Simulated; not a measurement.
# Ga2O3: one candidate of a structure search, part 3 of 3

Aim: relax a trial structure of Ga2O3 and see where it ends.

DFT PBE, scalar-relativistic, plane waves, PAW. Earlier steps stand in the parts before.

**5. Relaxation on the finer mesh**

The end of the coarse run is made exact in the group found at a tolerance of 0.06 Å and reduced to its primitive cell. The moments had died out, so spin is switched off.

Contents of input.yaml:

```yaml
crystal:
  lattice:
    - [3.1314024605, 0.0, 0.0]
    - [-1.5657012302, 2.7118740802, 0.0]
    - [0.0, 0.0, 8.615928343]
  atoms:
    - { symbol: Ga, position: [0.3333333333, 0.6666666667, 0.7960715413] }
    - { symbol: Ga, position: [0.3333333333, 0.6666666667, 0.2039284587] }
    - { symbol: O, position: [0.3333333333, 0.6666666667, 0.0] }
    - { symbol: O, position: [0.6666666667, 0.3333333333, 0.2799633236] }
    - { symbol: O, position: [0.6666666667, 0.3333333333, 0.7200366764] }
basis:
  ecutwfc: 420
kpoints:
  mp_grid: { grid: [12, 12, 4] }
hamiltonian:
  xc: pbe
scf:
  occupations: { method: gaussian, width: 0.02 }
output:
  forces: true
  stress: true
  eigenvalues: true
  write_density: true
  write_potential: true
  elf: true
  volumetric_format: npy
relax:
  adjacent_minimum: "off"
  f_tol: 0.01
  max_steps: 80
  cell: { stress_tol: 0.05 }
```

Started as:

```bash
$ dft run input.yaml --threads 1 --pin off --max-ram 2560MiB --backend cpu --events-out ev --progress --plain --runs-dir out
```

The program printed:

```text
Warning: RAYON_NUM_THREADS=1 ignored (pool sized by the plan → 1); use --threads N
Engine: dft, x86_64-unknown-linux-gnu
Pseudopotentials: kind: paw
Pseudopotential: Ga, paw, valence charge 13, recommended cutoff 420 eV (normal), Ga.paw
Pseudopotential: O, paw, valence charge 6, recommended cutoff 420 eV (normal), O.paw
Functional definition: PBE
  parameter kappa = 0.804
  parameter beta = 0.06672455060314922
  exchange = pbe_x(kappa = kappa, mu = beta*pi^2/3)
  correlation = pbe_c(beta = beta)
Crystal: 5 atoms, lattice volume = 73.166 Å³
Basis set: ecut = 420 eV, 1397 PW (Γ), exchange–correlation on 48×48×120 points (8 copies of the dense FFT grid, shifted against one another)
Bands: 27, of which v1, the nominal top of the filled ones, is band 22 counted from 1 (21 counted from 0)
Symmetry: 12 space group operations
Space group: P-6m2 (ITA 187), of the structure as read, at distance tolerance 4.2e-5 Å
k-points: 57 of 576 (time reversal used)
Non-local potential: Ga, projectors of the file, l = 0: 2, l = 1: 2, l = 2: 3, l = 3: 1
Non-local potential: O, projectors of the file, l = 0: 2, l = 1: 2, l = 2: 1
PAW form: soft (Blöchl's): semilocal exchange-correlation on the pseudo side does not see the compensation charge
PAW one-centre angular grid: Ga, 590 points (default); XC on 64 Gauss nodes
PAW one-centre angular grid: O, 110 points (default); XC on 64 Gauss nodes
Initial density: superposition of atomic densities (neutral atoms: chi_scale 0, normalization atom), corrected by the library's trained network
Initial wavefunctions: pseudopotential atomic-orbital guess
Functional: x = pbe(κ = 0.804, μ = 0.2195149727645171), c = pbe(β = 0.06672455060314922)
SCF iter   1: F=—  HF=-9269.018053 eV  |F-HF|=—  |Δ(HF+E_count)|=         —  Δρ=3.58e-3  dr2=1.54e-2  ethr=1.77e-3  ⟨swp⟩=6.0  Hψ=6278  notcnv=0
preconditioner: auto → Resta (q_TF=auto, 2.507 Å⁻¹)  ε∞=4.0  [insulator: Δε(μ)=0.503 eV  Ē_g=16.536 eV  σ=0.020 eV  W_gap=1.00  n_scr=24 (ndim 8)  ℏωp=28.8 eV  f_vac=0.199  D(μ)=0.00/eV (n_scr^D=0)  ε∞_Penn≈4.0]
SCF iter   2: F=—  HF=-9269.016039 eV  |F-HF|=—  |Δ(HF+E_count)|=   2.01e-3  Δρ=1.77e-3  dr2=2.09e-3  ethr=3.51e-5  ⟨swp⟩=2.1  Hψ=2955  notcnv=0  defer=57
SCF iter   3: F=—  HF=-9269.015793 eV  |F-HF|=—  |Δ(HF+E_count)|=   2.46e-4  Δρ=6.92e-4  dr2=7.52e-4  ethr=4.74e-6  ⟨swp⟩=2.0  Hψ=2286  notcnv=0  defer=57
SCF iter   4: F=—  HF=-9269.015744 eV  |F-HF|=—  |Δ(HF+E_count)|=   4.94e-5  Δρ=1.81e-4  dr2=3.10e-5  ethr=1.71e-6  ⟨swp⟩=2.0  Hψ=2196  notcnv=0  defer=57
SCF iter   5: F=—  HF=-9269.015706 eV  |F-HF|=—  |Δ(HF+E_count)|=   3.80e-5  Δρ=9.60e-5  dr2=7.42e-6  ethr=7.06e-8  ⟨swp⟩=2.0  Hψ=2107  notcnv=0  defer=57
SCF iter   6: F=—  HF=-9269.015707 eV  |F-HF|=—  |Δ(HF+E_count)|=   1.64e-6  Δρ=2.70e-5  dr2=6.15e-7  ethr=1.69e-8  ⟨swp⟩=2.3  Hψ=2733  notcnv=0  defer=57
SCF iter   7: F=—  HF=-9269.015707 eV  |F-HF|=—  |Δ(HF+E_count)|=   5.58e-8  Δρ=1.45e-5  dr2=1.55e-7  ethr=2.27e-10  ⟨swp⟩=13.4  Hψ=12514  notcnv=0
SCF iter   8: F=-9269.015708 eV  HF=-9269.015707 eV  |F-HF|=1.76e-8  |Δ(HF+E_count)|=   6.20e-8  Δρ=4.27e-6  dr2=1.89e-8  ethr=2.27e-10  ⟨swp⟩=9.0  Hψ=10983  notcnv=0
SCF 1 converged in 8 iterations: F = -9269.015708 eV  dr2 = 1.89e-8
relax step   1: F+E_penalty+E_count = -9269.01570751 eV  Δ(F+E_penalty+E_count) = +0.000e0 eV  max|allowed force component| = 2.422e-2 eV/Å  Δτ_max = 0.0000 Å  P = +0.138 GPa  Ω = 73.166 Å³  (8 SCF iters, dr2 threshold 1.00e-7 eV, accepted)
Crystal: 5 atoms, lattice volume = 73.677 Å³
Basis set: ecut = 420 eV, 1409 PW (Γ), exchange–correlation on 48×48×120 points (8 copies of the dense FFT grid, shifted against one another)
Initial density: handed on by an earlier stage of this run
Initial wavefunctions: those handed on with the density
iter 1 solved again at ethr=7.47e-6 eV; its pass at ethr=3.10e-3 eV (dr2=3.29e-3 eV) is discarded
SCF iter   1: F=—  HF=-9269.015337 eV  |F-HF|=—  |Δ(HF+E_count)|=         —  Δρ=3.97e-3  dr2=3.21e-3  ethr=7.47e-6  ⟨swp⟩=2.6  Hψ=7559  notcnv=0
preconditioner: auto → Resta (q_TF=auto, 2.504 Å⁻¹)  ε∞=4.0  [insulator: Δε(μ)=0.669 eV  Ē_g=16.551 eV  σ=0.020 eV  W_gap=1.00  n_scr=24 (ndim 8)  ℏωp=28.7 eV  f_vac=0.205  D(μ)=0.00/eV (n_scr^D=0)  ε∞_Penn≈4.0]
SCF iter   2: F=—  HF=-9269.014654 eV  |F-HF|=—  |Δ(HF+E_count)|=   6.83e-4  Δρ=1.88e-3  dr2=7.30e-4  ethr=7.29e-6  ⟨swp⟩=3.0  Hψ=2893  notcnv=0
SCF iter   3: F=—  HF=-9269.014661 eV  |F-HF|=—  |Δ(HF+E_count)|=   7.51e-6  Δρ=5.81e-4  dr2=2.30e-4  ethr=1.66e-6  ⟨swp⟩=2.0  Hψ=2936  notcnv=0
SCF iter   4: F=—  HF=-9269.014650 eV  |F-HF|=—  |Δ(HF+E_count)|=   1.15e-5  Δρ=1.43e-4  dr2=1.98e-5  ethr=5.23e-7  ⟨swp⟩=2.1  Hψ=2074  notcnv=0
SCF iter   5: F=—  HF=-9269.014657 eV  |F-HF|=—  |Δ(HF+E_count)|=   7.06e-6  Δρ=7.66e-5  dr2=4.29e-6  ethr=4.51e-8  ⟨swp⟩=2.0  Hψ=2679  notcnv=0
SCF iter   6: F=-9269.014656 eV  HF=-9269.014656 eV  |F-HF|=2.49e-7  |Δ(HF+E_count)|=   4.89e-7  Δρ=2.11e-5  dr2=3.94e-7  ethr=1.14e-9  ⟨swp⟩=7.3  Hψ=11163  notcnv=0
SCF 2 converged in 6 iterations: F = -9269.014656 eV  dr2 = 3.94e-7
relax step   2: F+E_penalty+E_count = -9269.01465639 eV  Δ(F+E_penalty+E_count) = +1.051e-3 eV  max|allowed force component| = 1.382e-2 eV/Å  Δτ_max = 0.0165 Å  P = +0.070 GPa  Ω = 73.677 Å³  energy of the carried Pulay correction = -1.814e-3 eV  (6 SCF iters, dr2 threshold 5.00e-7 eV, accepted)
Crystal: 5 atoms, lattice volume = 74.318 Å³
iter 1 solved again at ethr=1.22e-5 eV; its pass at ethr=3.10e-3 eV (dr2=5.38e-3 eV) is discarded
SCF iter   1: F=—  HF=-9269.013884 eV  |F-HF|=—  |Δ(HF+E_count)|=         —  Δρ=5.11e-3  dr2=5.38e-3  ethr=1.22e-5  ⟨swp⟩=1.9  Hψ=7897  notcnv=0
preconditioner: auto → Resta (q_TF=auto, 2.500 Å⁻¹)  ε∞=4.0  [insulator: Δε(μ)=0.678 eV  Ē_g=16.542 eV  σ=0.020 eV  W_gap=1.00  n_scr=24 (ndim 8)  ℏωp=28.6 eV  f_vac=0.211  D(μ)=0.00/eV (n_scr^D=0)  ε∞_Penn≈4.0]
SCF iter   2: F=—  HF=-9269.012711 eV  |F-HF|=—  |Δ(HF+E_count)|=   1.17e-3  Δρ=2.42e-3  dr2=1.23e-3  ethr=1.22e-5  ⟨swp⟩=3.0  Hψ=2830  notcnv=0
SCF iter   3: F=—  HF=-9269.012706 eV  |F-HF|=—  |Δ(HF+E_count)|=   4.73e-6  Δρ=7.37e-4  dr2=3.75e-4  ethr=2.78e-6  ⟨swp⟩=2.0  Hψ=2925  notcnv=0
SCF iter   4: F=—  HF=-9269.012661 eV  |F-HF|=—  |Δ(HF+E_count)|=   4.54e-5  Δρ=1.84e-4  dr2=3.36e-5  ethr=8.53e-7  ⟨swp⟩=2.1  Hψ=1998  notcnv=0
SCF iter   5: F=—  HF=-9269.012739 eV  |F-HF|=—  |Δ(HF+E_count)|=   7.85e-5  Δρ=1.03e-4  dr2=7.85e-6  ethr=7.64e-8  ⟨swp⟩=2.0  Hψ=2918  notcnv=0
SCF iter   6: F=—  HF=-9269.012738 eV  |F-HF|=—  |Δ(HF+E_count)|=   1.17e-6  Δρ=2.63e-5  dr2=6.47e-7  ethr=1.78e-8  ⟨swp⟩=2.0  Hψ=2610  notcnv=0
SCF iter   7: F=-9269.012738 eV  HF=-9269.012739 eV  |F-HF|=5.10e-8  |Δ(HF+E_count)|=   5.40e-7  Δρ=9.04e-6  dr2=6.98e-8  ethr=3.99e-10  ⟨swp⟩=10.6  Hψ=11514  notcnv=0
SCF 3 converged in 7 iterations: F = -9269.012738 eV  dr2 = 6.98e-8
relax step   3: F+E_penalty+E_count = -9269.01273850 eV  Δ(F+E_penalty+E_count) = +1.918e-3 eV  max|allowed force component| = 7.625e-3 eV/Å  Δτ_max = 0.0210 Å  P = +0.016 GPa  Ω = 74.318 Å³  energy of the carried Pulay correction = -4.077e-3 eV  (7 SCF iters, dr2 threshold 1.75e-7 eV, accepted)
[... from here on, the SCF cycles and remarks between the steps are left out ...]
relax step   4: F+E_penalty+E_count = -9269.01278912 eV  Δ(F+E_penalty+E_count) = -5.062e-5 eV  max|allowed force component| = 3.241e-3 eV/Å  Δτ_max = 0.0006 Å  P = +0.008 GPa  Ω = 74.304 Å³  energy of the carried Pulay correction = -4.029e-3 eV  (5 SCF iters, dr2 threshold 9.25e-9 eV, accepted)
relax step   5: F+E_penalty+E_count = -9269.01734454 eV  Δ(F+E_penalty+E_count) = -4.555e-3 eV  max|allowed force component| = 3.069e-3 eV/Å  Δτ_max = 0.0000 Å  P = +0.102 GPa  Ω = 74.304 Å³  stress off target by 1.79e-1 GPa  SCF on the basis re-selected at this cell (its energy is not comparable with the rows above)  (8 SCF iters)
relax step   6: F+E_penalty+E_count = -9269.01560300 eV  Δ(F+E_penalty+E_count) = +1.742e-3 eV  max|allowed force component| = 6.450e-3 eV/Å  Δτ_max = 0.0192 Å  P = +0.056 GPa  Ω = 74.921 Å³  energy of the carried Pulay correction = -2.129e-3 eV  (7 SCF iters, dr2 threshold 7.97e-8 eV, accepted)
relax step   7: F+E_penalty+E_count = -9269.01189293 eV  Δ(F+E_penalty+E_count) = +3.710e-3 eV  max|allowed force component| = 2.349e-1 eV/Å  Δτ_max = 0.0041 Å  P = -0.789 GPa  Ω = 75.351 Å³  energy of the carried Pulay correction = -3.701e-3 eV  (8 SCF iters, dr2 threshold 3.21e-8 eV, rejected (line search))
relax step   8: F+E_penalty+E_count = -9269.01527985 eV  Δ(F+E_penalty+E_count) = +3.232e-4 eV  max|allowed force component| = 1.209e-3 eV/Å  Δτ_max = 0.0024 Å  P = +0.010 GPa  Ω = 75.021 Å³  energy of the carried Pulay correction = -2.480e-3 eV  (10 SCF iters, accepted)
relax step   9: F+E_penalty+E_count = -9269.01458302 eV  Δ(F+E_penalty+E_count) = +6.968e-4 eV  max|allowed force component| = 1.453e-3 eV/Å  Δτ_max = 0.0064 Å  P = +0.004 GPa  Ω = 75.224 Å³  energy of the carried Pulay correction = -3.201e-3 eV  (10 SCF iters, accepted)
relax step  10: F+E_penalty+E_count = -9269.01802723 eV  Δ(F+E_penalty+E_count) = -3.444e-3 eV  max|allowed force component| = 1.181e-3 eV/Å  Δτ_max = 0.0000 Å  P = +0.038 GPa  Ω = 75.224 Å³  stress off target by 9.93e-2 GPa  SCF on the basis re-selected at this cell (its energy is not comparable with the rows above)  (8 SCF iters)
relax step  11: F+E_penalty+E_count = -9269.01639128 eV  Δ(F+E_penalty+E_count) = +1.636e-3 eV  max|allowed force component| = 2.455e-3 eV/Å  Δτ_max = 0.0164 Å  P = +0.023 GPa  Ω = 75.756 Å³  energy of the carried Pulay correction = -1.825e-3 eV  (8 SCF iters, dr2 threshold 2.47e-8 eV, accepted)
relax step  12: F+E_penalty+E_count = -9269.01573066 eV  Δ(F+E_penalty+E_count) = +6.606e-4 eV  max|allowed force component| = 7.994e-4 eV/Å  Δτ_max = 0.0056 Å  P = +0.002 GPa  Ω = 75.945 Å³  energy of the carried Pulay correction = -2.499e-3 eV  (10 SCF iters, accepted)
relax step  13: F+E_penalty+E_count = -9269.01834137 eV  Δ(F+E_penalty+E_count) = -2.611e-3 eV  max|allowed force component| = 6.034e-4 eV/Å  Δτ_max = 0.0000 Å  P = +0.015 GPa  Ω = 75.945 Å³  stress off target by 6.13e-2 GPa  SCF on the basis re-selected at this cell (its energy is not comparable with the rows above)  (8 SCF iters)
relax step  14: F+E_penalty+E_count = -9269.01703656 eV  Δ(F+E_penalty+E_count) = +1.305e-3 eV  max|allowed force component| = 8.133e-4 eV/Å  Δτ_max = 0.0124 Å  P = +0.007 GPa  Ω = 76.354 Å³  energy of the carried Pulay correction = -1.384e-3 eV  (8 SCF iters, dr2 threshold 9.41e-9 eV, accepted)
Basis set: ecut = 420 eV, 1507 PW (Γ), exchange–correlation on 48×48×128 points (8 copies of the dense FFT grid, shifted against one another)
iter 1 solved again at ethr=8.65e-8 eV; its pass at ethr=3.10e-3 eV (dr2=3.81e-5 eV) is discarded
SCF iter   1: F=—  HF=-9269.017771 eV  |F-HF|=—  |Δ(HF+E_count)|=         —  Δρ=1.53e-4  dr2=7.37e-7  ethr=8.65e-8  ⟨swp⟩=3.6  Hψ=10841  notcnv=0
preconditioner: auto → Resta (q_TF=auto, 2.489 Å⁻¹)  ε∞=3.9  [insulator: Δε(μ)=0.703 eV  Ē_g=16.518 eV  σ=0.020 eV  W_gap=1.00  n_scr=24 (ndim 8)  ℏωp=28.2 eV  f_vac=0.228  D(μ)=0.00/eV (n_scr^D=0)  ε∞_Penn≈3.9]
SCF iter   2: F=—  HF=-9269.018116 eV  |F-HF|=—  |Δ(HF+E_count)|=   3.45e-4  Δρ=7.74e-5  dr2=1.55e-7  ethr=1.67e-9  ⟨swp⟩=3.0  Hψ=3455  notcnv=0
SCF iter   3: F=—  HF=-9269.018353 eV  |F-HF|=—  |Δ(HF+E_count)|=   2.37e-4  Δρ=1.52e-5  dr2=1.40e-8  ethr=3.51e-10  ⟨swp⟩=3.0  Hψ=3428  notcnv=0
SCF iter   4: F=—  HF=-9269.018366 eV  |F-HF|=—  |Δ(HF+E_count)|=   1.28e-5  Δρ=3.09e-6  dr2=3.18e-9  ethr=3.18e-11  ⟨swp⟩=2.0  Hψ=2779  notcnv=0
SCF iter   5: F=—  HF=-9269.018366 eV  |F-HF|=—  |Δ(HF+E_count)|=   2.24e-7  Δρ=6.72e-7  dr2=2.75e-10  ethr=7.24e-12  ⟨swp⟩=2.3  Hψ=2718  notcnv=0
SCF iter   6: F=—  HF=-9269.018366 eV  |F-HF|=—  |Δ(HF+E_count)|=   4.61e-9  Δρ=3.32e-7  dr2=1.06e-10  ethr=1.00e-12  ⟨swp⟩=6.5  Hψ=7791  notcnv=0
SCF iter   7: F=-9269.018366 eV  HF=-9269.018366 eV  |F-HF|=1.16e-10  |Δ(HF+E_count)|=  9.46e-11  Δρ=1.22e-7  dr2=2.10e-11  ethr=1.00e-12  ⟨swp⟩=6.2  Hψ=7342  notcnv=0
SCF 15 converged in 7 iterations: F = -9269.018366 eV  dr2 = 2.10e-11
relax step  15: F+E_penalty+E_count = -9269.01836636 eV  Δ(F+E_penalty+E_count) = -1.330e-3 eV  max|allowed force component| = 8.823e-4 eV/Å  Δτ_max = 0.0000 Å  P = +0.012 GPa  Ω = 76.354 Å³  stress off target by 4.38e-2 GPa  SCF on the basis re-selected at this cell (its energy is not comparable with the rows above)  (7 SCF iters)
basis re-selected at this cell: Δ(F+E_penalty+E_count) = -1.330e-3 eV, ΔP = +0.004 GPa vs the last step (what re-selecting the basis moved, of the pressure what is left beyond the Pulay correction that the steps carried, after the strain that the cell walked since its last selection, with what the two solves' SCF thresholds leave and, on support functions, any second-order correction that the steps lacked; it is no measure of the basis error at this ecutwfc). The dense FFT grid was sized anew with the basis: this SCF ran on 24×24×64 points, the steps before it on 24×24×60, so part of this shift can come from that change (see relax.cell in the input reference). This SCF's stress stands 4.38e-2 GPa from its target on what of the cell is left free (relax.cell.stress_tol is 5.00e-2 GPa) and its largest allowed force component is 8.82e-4 eV/Å (relax.f_tol is 1.00e-2 eV/Å): within both
SCF converged after 7 iterations
Free energy (F): -9269.018366 eV
Harris-Foulkes:  -9269.018366 eV  (|F-HF|=1.16e-10)
Internal energy: -9269.018366 eV  (E = F + TS)
E sigma→0 (E₀):  -9269.018366 eV
Fermi energy:    4.727928 eV
--- Per-component energies (eV) ---
  E_band       = -255.976145
  E_kinetic    = 754.117698
  E_local      = -7160.468712  (includes V_loc(G=0)·N_el)
  E_nonlocal   = 1008.695348
  E_hartree    = 3245.667368
  E_xc         = -354.488003
  E_vxc        = -392.466182  (∫ρ·V_xc dr)
  E_paw        = -4468.435501  (= ΣΔE_a)
  E_vpaw       = -957.195975  (= ΣTr[D̂ρ^β])
  E_aug_tail   = 0.007132  (compensation charges beyond the density's cutoff)
  E_ewald      = -2294.113696
  E_smearing   = -0.000000  (= −TS)
  E_closure    = 0.000000  (closes the sum)
  Σ components = -9269.018366   (vs F -9269.018366, Δ=0.00e0)
--- Forces (eV/Å), atoms counted from 1 ---
  atom   1  Ga     0.00000000    -0.00000000    -0.00088233
  atom   2  Ga     0.00000000    -0.00000000     0.00088233
  atom   3  O      0.00000000     0.00000000    -0.00000000
  atom   4  O     -0.00000000     0.00000000     0.00007373
  atom   5  O     -0.00000000     0.00000000    -0.00007373
  max |Σ_I F_I| component: 1.23e-16 eV/Å
--- Stress (GPa, compression-positive) ---
       -0.004557      -0.000000       0.000000
       -0.000000      -0.004557       0.000000
        0.000000       0.000000       0.043803
  P = ⅓ Tr σ = 0.0116 GPa (0.116 kbar)
--- Band table (eV; the first three rows and the last of 57) ---
  k-point 0: bands = ["-14.9261", "-14.8612", "-13.1774", "-9.7443", "-9.7443", "-9.7408", "-9.7408", "-9.6613", "-9.4010", "-9.4010", "-9.3685", "-9.3685", "-8.6862", "-2.0835", "0.7351", "1.5859", "1.5859", "1.6351", "1.6351", "2.5607", "4.3741", "4.3741", "5.0801", "6.6243", "10.5769", "12.3023", "14.1197"]
  k-point 1: bands = ["-14.9238", "-14.8636", "-13.1773", "-9.7443", "-9.7443", "-9.7407", "-9.7407", "-9.6621", "-9.4009", "-9.4009", "-9.3685", "-9.3685", "-8.6845", "-2.0966", "0.7987", "1.5878", "1.5878", "1.6341", "1.6341", "2.4638", "4.3746", "4.3746", "5.2167", "6.4968", "10.7946", "11.9757", "14.4537"]
  k-point 2: bands = ["-14.9213", "-14.8662", "-13.1772", "-9.7443", "-9.7443", "-9.7408", "-9.7408", "-9.6629", "-9.4009", "-9.4009", "-9.3685", "-9.3685", "-8.6828", "-2.1098", "0.8677", "1.5891", "1.5891", "1.6327", "1.6327", "2.3641", "4.3747", "4.3747", "5.3762", "6.3446", "11.2297", "11.4630", "14.8395"]
  k-point 56: bands = ["-14.2823", "-14.2813", "-12.8665", "-9.6875", "-9.5847", "-9.5523", "-9.4747", "-9.4633", "-9.4524", "-9.4380", "-8.8128", "-8.7928", "-8.6389", "-2.8389", "-1.9721", "-1.2576", "-1.0637", "0.9257", "1.2881", "1.6360", "3.0576", "3.4013", "10.5792", "10.9036", "11.6242", "11.8012", "13.5091"]
--- Relaxed structure (11 steps of the walk, 10 accepted, 4 SCFs on fresh bases) ---
  F+E_penalty+E_count = -9269.01836636 eV   max|allowed force component| = 8.823e-4 eV/Å   (the final SCF, on the basis selected at the relaxed cell)
  cell:  # Å, volume = 76.3538 Å³
    - [3.1313620649684033, -2.8867094081197528e-11, 0.0]
    - [-1.565681032459202, 2.711839096723969, 0.0]
    - [0.0, 0.0, 8.991532064951263]
  atoms:
    - { symbol: Ga, position: [0.33333333333333337, 0.6666666666666666, 0.8044591440793175] }
    - { symbol: Ga, position: [0.33333333333333337, 0.6666666666666666, 0.1955408559206829] }
    - { symbol: O, position: [0.33333333333333337, 0.6666666666666666, 8.053565010838009e-20] }
    - { symbol: O, position: [0.6666666666666667, 0.3333333333333333, 0.2684312036885376] }
    - { symbol: O, position: [0.6666666666666667, 0.3333333333333333, 0.7315687963114625] }
```

Run time: 2.8 min. Hardware: 1 thread of Intel Xeon Platinum 8259CL at 2.50GHz (Skylake/Cascade Lake), shared host; peak memory 0.45 GiB.

Relaxation path:

| step | energy from step 1 (eV/cell) | largest force component (eV/Å) | pressure (GPa) | volume (Å³) |
| --- | --- | --- | --- | --- |
| 1 | 0.0000 | 0.0242 | 0.14 | 73.17 |
| 2 | 0.0011 | 0.0138 | 0.07 | 73.68 |
| 3 | 0.0030 | 0.0076 | 0.02 | 74.32 |
| 4 | 0.0029 | 0.0032 | 0.01 | 74.30 |
| 5 | -0.0016 | 0.0031 | 0.10 | 74.30 |
| 6 | 0.0001 | 0.0065 | 0.06 | 74.92 |
| 7 | 0.0038 | 0.2349 | -0.79 | 75.35 |
| 8 | 0.0004 | 0.0012 | 0.01 | 75.02 |
| 9 | 0.0011 | 0.0015 | 0.00 | 75.22 |
| 10 | -0.0023 | 0.0012 | 0.04 | 75.22 |
| 11 | -0.0007 | 0.0025 | 0.02 | 75.76 |
| 12 | 0.0000 | 0.0008 | 0.00 | 75.95 |
| 13 | -0.0026 | 0.0006 | 0.01 | 75.95 |
| 14 | -0.0013 | 0.0008 | 0.01 | 76.35 |
| 15 | -0.0027 | 0.0009 | 0.01 | 76.35 |

Step 1 is the start. Steps 5, 10, 13, 15 each repeat the geometry before them on a plane-wave basis chosen anew, so the energy can jump there without any move. Step 7 was tried and not accepted. The walk judges its steps with a correction for the finite basis (Pulay term) that this column leaves out, so accepted steps can climb here and lower ones be refused.

|  | before | after | change |
| --- | --- | --- | --- |
| a (Å) | 3.131 | 3.131 | 0.0 % |
| b (Å) | 3.131 | 3.131 | 0.0 % |
| c (Å) | 8.616 | 8.992 | +4.4 % |
| volume (Å³/atom) | 14.63 | 15.27 | +4.4 % |
| shortest distance (Å) | 1.757 | 1.758 | +0.1 % |
| space group (0.01 Å) | P-6m2 | P-6m2 | same |

Forces and stress were held to the start's 12 operations: a distortion of lower symmetry was not tested.

Density in a lattice plane of the grid's cell (edges 3.13 and 8.99 Å, at 0.667 of the third edge), which holds Ga and O.

Ten even steps from ' ' (0.00 e/Å³) to '@' (39.97 e/Å³):
```
                
                
    ..::        
    ++@@        
      ..        
                
                
                
                
                
                
                
                
                
      ..        
    ++@@        
    ..::        
                
                
    ....        
```
Columns run along the first of these edges and rows up along the second, over one cell in 8 and 20 even steps from the bottom left corner. Atoms in the plane (fractional): Ga at (0.33, 0.80), Ga at (0.33, 0.20), O at (0.33, 0.00).

ELF in the same plane.

Ten even steps from ' ' (0.00) to '@' (0.84):
```
==@@@@%%@@**..  
..--====--::    
..::    ........
::..  ....::====
==::..  ..--****
==....::..--****
--..    ..::==++
..          ::::
                
                
                
..          ::::
--..    ..::==++
==....::..--****
==::..  ..--****
::..  ....::====
..::    ........
..--====--::    
==@@@@%%@@**..  
**@@**==@@%%..  
```
Columns run along the first of these edges and rows up along the second, over one cell in 8 and 20 even steps from the bottom left corner. Atoms in the plane (fractional): Ga at (0.33, 0.80), Ga at (0.33, 0.20), O at (0.33, 0.00).

Both are smooth fields of the valence electrons: close to the nuclei they are not physical.

The highest ELF values outside the cores: 0.89 beside O, off the lines to its neighbours, 0.6 Å from O; 0.84 in the shell around O, 0.6 Å from O.

**6. Outcome**

What follows sums up all 3 parts. Changes of volume or cell count from the first structure of part 1.

| quantity | value |
| --- | --- |
| symmetry at the end (tolerance 0.02 Å) | space group P-6m2 (No. 187) |
| conventional cell | a = 3.131 Å, b = 3.131 Å, c = 8.992 Å, α = 90.00°, β = 90.00°, γ = 120.00° |
| volume | 15.27 Å³/atom |
| energy over the elements (uncorrected; H, N, O, F and Cl as molecules) | -1.61 eV/atom |
| gap on the mesh | 0.71 eV |

In words: The symmetry goes from space group P3m1 (No. 156) to space group P-6m2 (No. 187), and the volume per atom grows by 6.4 % from the first guess. It lies below the elements, which doesn't yet make it stable: competing phases were not computed in this session. No finished test with a distortion of lower symmetry is shown, so the end may be a saddle point. Where a structure here is layered, its layers are held mostly by dispersion, which this level lacks, so their spacing and the stiffness across them are unreliable there. Where forces pass 15 eV/Å atoms stand far too close, the PAW spheres overlap strongly and those numbers are rough. Other magnetic orders were not searched.
